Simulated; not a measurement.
# Alloy of MgO and CdO (44 of 64 Mg sites exchanged), 128 atoms, part 2 of 2

PAW.

### Step 4. r²SCAN on the same atoms

Contents of in.yaml:

```yaml
crystal:
  lattice:
    - [0.000000, 9.134503, 9.134503]
    - [9.134503, 0.000000, 9.134503]
    - [9.134503, 9.134503, 0.000000]
  atoms:
    - { symbol: O, position: [0.388708, 0.126509, 0.123700] }
    - { symbol: O, position: [0.880974, 0.118265, 0.132123] }
    - { symbol: O, position: [0.115534, 0.381918, 0.368780] }
    - { symbol: O, position: [0.383293, 0.616145, 0.117278] }
    - { symbol: O, position: [0.368228, 0.118827, 0.631331] }
    - { symbol: O, position: [0.635379, 0.382398, 0.364942] }
    - { symbol: O, position: [0.888062, 0.613961, 0.123211] }
    - { symbol: O, position: [0.867722, 0.115052, 0.633668] }
    - { symbol: O, position: [0.110696, 0.875146, 0.375046] }
    - { symbol: O, position: [0.116480, 0.385143, 0.884243] }
    - { symbol: O, position: [0.372726, 0.625636, 0.625240] }
    - { symbol: O, position: [0.619407, 0.882458, 0.365149] }
    - { symbol: O, position: [0.611498, 0.372535, 0.890100] }
    - { symbol: O, position: [0.874106, 0.640728, 0.624773] }
    - { symbol: O, position: [0.123316, 0.869879, 0.878277] }
    - { symbol: O, position: [0.642950, 0.873251, 0.859971] }
    - { symbol: O, position: [0.114904, 0.385167, 0.125549] }
    - { symbol: O, position: [0.387272, 0.125106, 0.361311] }
    - { symbol: O, position: [0.610788, 0.374570, 0.123981] }
    - { symbol: O, position: [0.882049, 0.121075, 0.365106] }
    - { symbol: O, position: [0.119373, 0.880362, 0.132370] }
    - { symbol: O, position: [0.125894, 0.376282, 0.623056] }
    - { symbol: O, position: [0.382760, 0.635583, 0.364066] }
    - { symbol: O, position: [0.611397, 0.876345, 0.137486] }
    - { symbol: O, position: [0.364255, 0.117545, 0.886226] }
    - { symbol: O, position: [0.625857, 0.376180, 0.623388] }
    - { symbol: O, position: [0.887332, 0.627066, 0.361409] }
    - { symbol: O, position: [0.872581, 0.124458, 0.879089] }
    - { symbol: O, position: [0.129751, 0.874784, 0.621247] }
    - { symbol: O, position: [0.380173, 0.616894, 0.885173] }
    - { symbol: O, position: [0.632085, 0.867520, 0.630547] }
    - { symbol: O, position: [0.872299, 0.625554, 0.875638] }
    - { symbol: O, position: [0.115793, 0.134335, 0.366112] }
    - { symbol: O, position: [0.381985, 0.377045, 0.114762] }
    - { symbol: O, position: [0.630983, 0.120156, 0.378614] }
    - { symbol: O, position: [0.881736, 0.383830, 0.129520] }
    - { symbol: O, position: [0.111677, 0.639267, 0.371584] }
    - { symbol: O, position: [0.374396, 0.875672, 0.119710] }
    - { symbol: O, position: [0.139802, 0.108195, 0.876856] }
    - { symbol: O, position: [0.375007, 0.374178, 0.625413] }
    - { symbol: O, position: [0.628608, 0.624537, 0.360454] }
    - { symbol: O, position: [0.891159, 0.858493, 0.125590] }
    - { symbol: O, position: [0.627663, 0.119904, 0.871051] }
    - { symbol: O, position: [0.873047, 0.375575, 0.625467] }
    - { symbol: O, position: [0.120012, 0.617475, 0.895544] }
    - { symbol: O, position: [0.377135, 0.871868, 0.642956] }
    - { symbol: O, position: [0.618314, 0.632474, 0.868652] }
    - { symbol: O, position: [0.863183, 0.875541, 0.623313] }
    - { symbol: O, position: [0.118877, 0.117684, 0.131664] }
    - { symbol: O, position: [0.606775, 0.130106, 0.130793] }
    - { symbol: O, position: [0.115760, 0.621723, 0.124295] }
    - { symbol: O, position: [0.134918, 0.114795, 0.631534] }
    - { symbol: O, position: [0.381792, 0.366444, 0.367291] }
    - { symbol: O, position: [0.627617, 0.627083, 0.136249] }
    - { symbol: O, position: [0.639476, 0.112363, 0.621275] }
    - { symbol: O, position: [0.881024, 0.382713, 0.355810] }
    - { symbol: O, position: [0.118761, 0.635300, 0.612863] }
    - { symbol: O, position: [0.387087, 0.878230, 0.360463] }
    - { symbol: O, position: [0.372676, 0.373323, 0.892456] }
    - { symbol: O, position: [0.619126, 0.634364, 0.628406] }
    - { symbol: O, position: [0.884288, 0.877438, 0.374680] }
    - { symbol: O, position: [0.873871, 0.372947, 0.878404] }
    - { symbol: O, position: [0.368133, 0.878549, 0.872445] }
    - { symbol: O, position: [0.878152, 0.870489, 0.879973] }
    - { symbol: Cd, position: [0.002397, 0.996626, 0.001520] }
    - { symbol: Cd, position: [0.501757, 0.997994, 0.999025] }
    - { symbol: Cd, position: [0.996734, 0.998092, 0.499561] }
    - { symbol: Cd, position: [0.249096, 0.254169, 0.245346] }
    - { symbol: Cd, position: [0.502795, 0.997517, 0.501880] }
    - { symbol: Cd, position: [0.751335, 0.252867, 0.246521] }
    - { symbol: Cd, position: [0.996865, 0.504998, 0.500171] }
    - { symbol: Cd, position: [0.250028, 0.750277, 0.247226] }
    - { symbol: Cd, position: [0.247246, 0.249282, 0.753843] }
    - { symbol: Cd, position: [0.502084, 0.501244, 0.496534] }
    - { symbol: Cd, position: [0.753865, 0.747696, 0.245180] }
    - { symbol: Cd, position: [0.745658, 0.250131, 0.754439] }
    - { symbol: Cd, position: [0.251229, 0.745498, 0.756696] }
    - { symbol: Cd, position: [0.247012, 0.248271, 0.008367] }
    - { symbol: Cd, position: [0.746096, 0.246624, 0.005735] }
    - { symbol: Cd, position: [0.246854, 0.748667, 0.003664] }
    - { symbol: Cd, position: [0.000598, 0.997306, 0.751831] }
    - { symbol: Cd, position: [0.251012, 0.248309, 0.496055] }
    - { symbol: Cd, position: [0.502278, 0.500214, 0.247497] }
    - { symbol: Cd, position: [0.752322, 0.749246, 0.002259] }
    - { symbol: Cd, position: [0.501006, 0.997691, 0.750442] }
    - { symbol: Cd, position: [0.755434, 0.248822, 0.494295] }
    - { symbol: Cd, position: [0.998423, 0.503559, 0.749780] }
    - { symbol: Cd, position: [0.249203, 0.755299, 0.492960] }
    - { symbol: Cd, position: [0.498835, 0.499623, 0.753888] }
    - { symbol: Cd, position: [0.752801, 0.754069, 0.494751] }
    - { symbol: Cd, position: [0.000780, 0.249697, 0.003025] }
    - { symbol: Cd, position: [0.249666, 0.000323, 0.248169] }
    - { symbol: Cd, position: [0.752096, 0.998076, 0.249128] }
    - { symbol: Cd, position: [0.996953, 0.249128, 0.499628] }
    - { symbol: Cd, position: [0.246746, 0.501910, 0.246244] }
    - { symbol: Cd, position: [0.503388, 0.751289, 0.996014] }
    - { symbol: Cd, position: [0.503670, 0.245800, 0.500286] }
    - { symbol: Cd, position: [0.246146, 0.502585, 0.755194] }
    - { symbol: Cd, position: [0.499888, 0.752071, 0.498807] }
    - { symbol: Cd, position: [0.747226, 0.502687, 0.751728] }
    - { symbol: Cd, position: [0.746756, 0.997227, 0.005703] }
    - { symbol: Cd, position: [0.256636, 0.999529, 0.496425] }
    - { symbol: Cd, position: [0.746289, 0.502001, 0.003725] }
    - { symbol: Cd, position: [0.003771, 0.245325, 0.752924] }
    - { symbol: Cd, position: [0.250587, 0.504379, 0.492553] }
    - { symbol: Cd, position: [0.498181, 0.247468, 0.754029] }
    - { symbol: Cd, position: [0.751704, 0.504455, 0.492404] }
    - { symbol: Cd, position: [0.998404, 0.749906, 0.750209] }
    - { symbol: Mg, position: [0.000310, 0.500136, 0.006308] }
    - { symbol: Mg, position: [0.495808, 0.497937, 0.000683] }
    - { symbol: Mg, position: [0.751393, 0.754379, 0.744760] }
    - { symbol: Mg, position: [0.999676, 0.998422, 0.252556] }
    - { symbol: Mg, position: [0.500000, 0.003416, 0.246255] }
    - { symbol: Mg, position: [0.000631, 0.501151, 0.244414] }
    - { symbol: Mg, position: [0.494482, 0.253697, 0.005772] }
    - { symbol: Mg, position: [0.002635, 0.742722, 0.003966] }
    - { symbol: Mg, position: [0.254410, 0.995547, 0.753097] }
    - { symbol: Mg, position: [0.756494, 0.501459, 0.245596] }
    - { symbol: Mg, position: [0.749873, 0.997695, 0.745684] }
    - { symbol: Mg, position: [0.994906, 0.756328, 0.497843] }
    - { symbol: Mg, position: [0.248191, 0.996527, 0.001725] }
    - { symbol: Mg, position: [0.997409, 0.254441, 0.248042] }
    - { symbol: Mg, position: [0.247506, 0.498921, 0.004805] }
    - { symbol: Mg, position: [0.496200, 0.252165, 0.243975] }
    - { symbol: Mg, position: [0.754162, 0.997044, 0.498397] }
    - { symbol: Mg, position: [0.000636, 0.750834, 0.249268] }
    - { symbol: Mg, position: [0.504947, 0.749978, 0.248223] }
    - { symbol: Mg, position: [0.499454, 0.751054, 0.753407] }
kpoints:
  mp_grid: { grid: [1, 1, 1] }
hamiltonian:
  xc: r2scan
scf:
  occupations: { method: fermi_dirac, width: 0.01 }
output:
  forces: true
  eigenvalues: true
  populations: true
  eigenstates: { kpoints: [[0, 0, 0]], e_range: [-6.0, 6.0], localisation: true }
```

On the command line:

```console
$ dft run in.yaml --threads 8 --pin off --max-ram 118750MiB --runs-dir r --events-out ev --progress --plain --backend cuda --devices 0, --max-vram 170GiB
```

Log:

```text
Pseudopotentials: kind: paw
Functional definition: r2SCAN
  parameter k0 = 0.174
  parameter k1 = 0.065
  parameter a1 = 4.9479
  exchange = r2scan_x(k0 = k0, k1 = k1, a1 = a1)
  correlation = r2scan_c
Crystal: 128 atoms, lattice volume = 1524.350 Å³
Basis set: ecut = 500 eV, 38781 PW (Γ), exchange–correlation on 384×384×384 points (64 copies of the dense FFT grid, shifted against one another)
Bands: 879, of which v1, the nominal top of the filled ones, is band 732 counted from 1 (731 counted from 0)
Symmetry: 1 space group operations
Space group: P1 (ITA 1), of the structure as read, at distance tolerance 1.2e-4 Å
k-points: 1
Non-local potential: O, projectors of the file, l = 0: 2, l = 1: 2, l = 2: 1
Non-local potential: Cd, projectors of the file, l = 0: 3, l = 1: 2, l = 2: 2, l = 3: 1
Non-local potential: Mg, projectors of the file, l = 0: 3, l = 1: 2, l = 2: 1
PAW form: soft (Blöchl's): semilocal exchange-correlation on the pseudo side does not see the compensation charge
PAW frozen core: O, regenerated for the run's functional (the file was generated under x = pbe(κ = 0.804, μ = 0.2195149727645171), c = pbe(β = 0.06672455060314922))
PAW frozen core: Cd, regenerated for the run's functional (the file was generated under x = pbe(κ = 0.804, μ = 0.2195149727645171), c = pbe(β = 0.06672455060314922))
PAW frozen core: Mg, regenerated for the run's functional (the file was generated under x = pbe(κ = 0.804, μ = 0.2195149727645171), c = pbe(β = 0.06672455060314922))
PAW one-centre angular grid: O, 302 points (default); XC on 160 Gauss nodes
PAW one-centre angular grid: Cd, 590 points (default); XC on 160 Gauss nodes
PAW one-centre angular grid: Mg, 302 points (default); XC on 224 Gauss nodes
Initial density: superposition of atomic densities (neutral atoms: chi_scale 0, normalization atom), corrected by the library's trained network
Initial wavefunctions: pseudopotential atomic-orbital guess
Functional: x = r2scan, c = r2scan; τ floored in thin density (d = 2e-4 eV/Å³)
SCF iter   1: F=—  HF=-438768.550549 eV  |F-HF|=—  |Δ(HF+E_count)|=         —  Δρ=1.23e-2  dr2=2.15e0  dr2_τ=3.89e0  ethr=1.77e-3  ⟨swp⟩=6.0  Hψ=3112  notcnv=0  defer=8
preconditioner: auto → Resta (q_TF=auto, 2.710 Å⁻¹)  ε∞=4.8  [insulator: Δε(μ)=0.854 eV  Ē_g=14.992 eV  σ=0.010 eV  W_gap=1.00  n_scr=530 (ndim 8)  ℏωp=29.3 eV  f_vac=0.000  D(μ)=0.00/eV (n_scr^D=0)  ε∞_Penn≈4.8]
SCF iter   2: F=—  HF=-438770.667748 eV  |F-HF|=—  |Δ(HF+E_count)|=    2.12e0  Δρ=6.56e-3  dr2=4.41e-1  dr2_τ=6.54e-2  ethr=1.47e-4  ⟨swp⟩=2.0  Hψ=1494  notcnv=0  defer=140
SCF iter   3: F=—  HF=-438770.671812 eV  |F-HF|=—  |Δ(HF+E_count)|=   4.06e-3  Δρ=1.90e-3  dr2=3.78e-2  dr2_τ=5.25e-3  ethr=3.01e-5  ⟨swp⟩=2.0  Hψ=938  notcnv=0  defer=140
SCF iter   4: F=—  HF=-438770.687452 eV  |F-HF|=—  |Δ(HF+E_count)|=   1.56e-2  Δρ=6.56e-4  dr2=5.13e-3  dr2_τ=9.49e-4  ethr=2.58e-6  ⟨swp⟩=2.0  Hψ=1222  notcnv=0  defer=140
SCF iter   5: F=—  HF=-438770.653515 eV  |F-HF|=—  |Δ(HF+E_count)|=   3.39e-2  Δρ=2.13e-4  dr2=4.36e-4  dr2_τ=8.80e-5  ethr=3.50e-7  ⟨swp⟩=2.0  Hψ=1222  notcnv=0  defer=140
SCF iter   6: F=—  HF=-438770.653644 eV  |F-HF|=—  |Δ(HF+E_count)|=   1.29e-4  Δρ=6.50e-5  dr2=4.32e-5  dr2_τ=6.28e-6  ethr=2.98e-8  ⟨swp⟩=2.0  Hψ=1215  notcnv=0  defer=140
SCF iter   7: F=—  HF=-438770.705533 eV  |F-HF|=—  |Δ(HF+E_count)|=   5.19e-2  Δρ=2.66e-5  dr2=8.39e-6  dr2_τ=1.47e-6  ethr=2.95e-9  ⟨swp⟩=2.0  Hψ=1355  notcnv=0  defer=140
SCF iter   8: F=—  HF=-438770.705532 eV  |F-HF|=—  |Δ(HF+E_count)|=   4.95e-7  Δρ=6.29e-6  dr2=4.94e-7  dr2_τ=6.01e-8  ethr=5.73e-10  ⟨swp⟩=2.0  Hψ=1215  notcnv=0  defer=140
SCF iter   9: F=-438770.705532 eV  HF=-438770.705533 eV  |F-HF|=5.88e-8  |Δ(HF+E_count)|=   2.66e-7  Δρ=2.76e-6  dr2=9.88e-8  dr2_τ=1.29e-8  ethr=6.83e-12  ⟨swp⟩=12.0  Hψ=4458  notcnv=0
SCF 1 converged in 9 iterations: F = -438770.705532 eV  dr2 = 9.88e-8
NSCF: frozen V_eff on 1 k-points
SCF converged after 9 iterations
Free energy (F): -438770.705532 eV
Harris-Foulkes:  -438770.705533 eV  (|F-HF|=5.88e-8)
Internal energy: -438770.705532 eV  (E = F + TS)
E sigma→0 (E₀):  -438770.705532 eV
Fermi energy:    11.992033 eV
--- Per-component energies (eV) ---
  E_band       = -23271.932226
  E_kinetic    = 35132.263396
  E_local      = -171415.436013  (includes V_loc(G=0)·N_el)
  E_nonlocal   = 6574.937139
  E_hartree    = 75851.024011
  E_xc         = -12696.928285
  E_vxc        = -18420.539705  (∫ρ·V_xc dr)
  E_paw        = -196929.253768  (= ΣΔE_a)
  E_vpaw       = -28082.198303  (= ΣTr[D̂ρ^β])
  E_aug_tail   = 0.064573  (compensation charges beyond the density's cutoff)
  E_vtau       = 1236.934176  (kinetic-family band-sum trace: ∫τ·v_τ [+ j·A + Jᵃ·Aᵃ] dr)
  E_ewald      = -175259.958293
  E_core_change = -27.418292  (= ΣΔE_core)
  E_smearing   = -0.000000  (= −TS)
  E_closure    = -0.000000  (closes the sum)
  Σ components = -438770.705532   (vs F -438770.705532, Δ=0.00e0)
--- Forces (eV/Å), atoms counted from 1 ---
  atom   1  O     -0.03183441     0.00450850     0.02542371
  atom   2  O     -0.00961430     0.01966144    -0.01196714
[... 13 atoms left out ...]
  atom  16  O     -0.05164570     0.00718286     0.06329454
[... 7 atoms left out ...]
  atom  24  O      0.04191170    -0.00173504    -0.06332608
[... 84 atoms left out ...]
  atom 109  Mg     0.06872560     0.09529122    -0.01404396
  atom 110  Mg    -0.00189467    -0.02730031    -0.08494913
  atom 111  Mg    -0.00133225    -0.07191941     0.08272752
[... 2 atoms left out ...]
  atom 114  Mg    -0.05335491    -0.06222068     0.02288336
  atom 115  Mg     0.11446665     0.01432125    -0.00806928
  atom 116  Mg    -0.01597265     0.08127360    -0.04032133
[... 12 atoms left out ...]
  max |Σ_I F_I| component: 1.90e-4 eV/Å
--- Band table (eV) ---
  k-point 0: bands = [... 720 lower levels ..., "11.1302", "11.2139", "11.2296", "11.2977", "11.3228", "11.3420", "11.3572", "11.3633", "11.4402", "11.4852", "11.5225", "11.6176", "12.3665", "14.7078", "14.7828", "14.8661", "14.9809", "14.9925", "15.1355", "15.4294", "15.5977", "15.6856", "15.7422", "15.7817", ... 135 higher levels ...]
--- Löwdin populations: 128 sites ---
  site symbol       q [e]
     0      O      7.2998
     1      O      7.2585
[... 126 atoms left out ...]
  spilling = 0.007236 (of n_electrons = 1464.000000)
```

Wall time 5.9 s (1 × NVIDIA GB200 with 8 threads of Arm Neoverse-V2, shared host); peak host memory 4.8 GiB.

At the Γ point alone the filled levels end at 11.618 eV and the empty ones begin at 12.366 eV, a spacing of 0.75 eV.

Frontier states and how far they spread:

```csv
level (eV),spin,filling,atoms sharing it,main element,its share,largest atom
-0.28,both,2.00,36.1,O,0.80,–
-0.26,both,2.00,27.2,O,0.80,O31 (0.12)
-0.25,both,2.00,32.4,O,0.79,–
-0.18,both,2.00,27.4,O,0.79,–
-0.13,both,2.00,23.9,O,0.79,–
-0.10,both,2.00,22.9,O,0.79,–
0.00,both,2.00,22.4,O,0.78,–
0.75,both,0.00,120.3,O,0.49,–
```

On these atoms r²SCAN leaves forces up to 0.12 eV/Å (on Mg109), as they were relaxed at another level of theory (and may have been on other k points).

### Step 5. Summary of results

What follows sums up all 2 parts. Changes of volume or cell count from the first structure of part 1.

```
             level         time   k points  top filled to lowest empty (eV)
PBEsol, relaxation  9.9 s (GPU)  (½, ½, ½)                             1.56
             HSE06   70 s (GPU)          Γ                             1.60
            r²SCAN  5.9 s (GPU)          Γ                             0.75
```

```
     quantity                                                                         value
   relaxation                                              8 recorded steps, 7.20 eV gained
largest shift                                                                  0.23 Å (O46)
 relaxed cell  a = 12.918 Å, b = 12.918 Å, c = 12.918 Å, α = 60.00°, β = 60.00°, γ = 60.00°
   mean bonds                                                      Cd–O 2.326, Mg–O 2.199 Å
```

**What this shows.** Relaxation gains 7.20 eV, with shifts up to 0.23 Å (O46), while the volume changes by +1.6 %. Part of this undoes the random shake of the start. The mean lengths of the listed bonds run from Mg–O 2.20 Å to Cd–O 2.33 Å. At the same k points, r²SCAN gives a spacing 0.85 eV smaller than the 1.60 eV of HSE06. The relaxation ran on other k points, so part of any difference from the later rows can come from the mesh. Exact exchange costs time: HSE06 ran about 12 times as long as r²SCAN on the same kind of device. With one k point the spacing samples only the states that fold onto it, so it can exceed the gap over the zone.
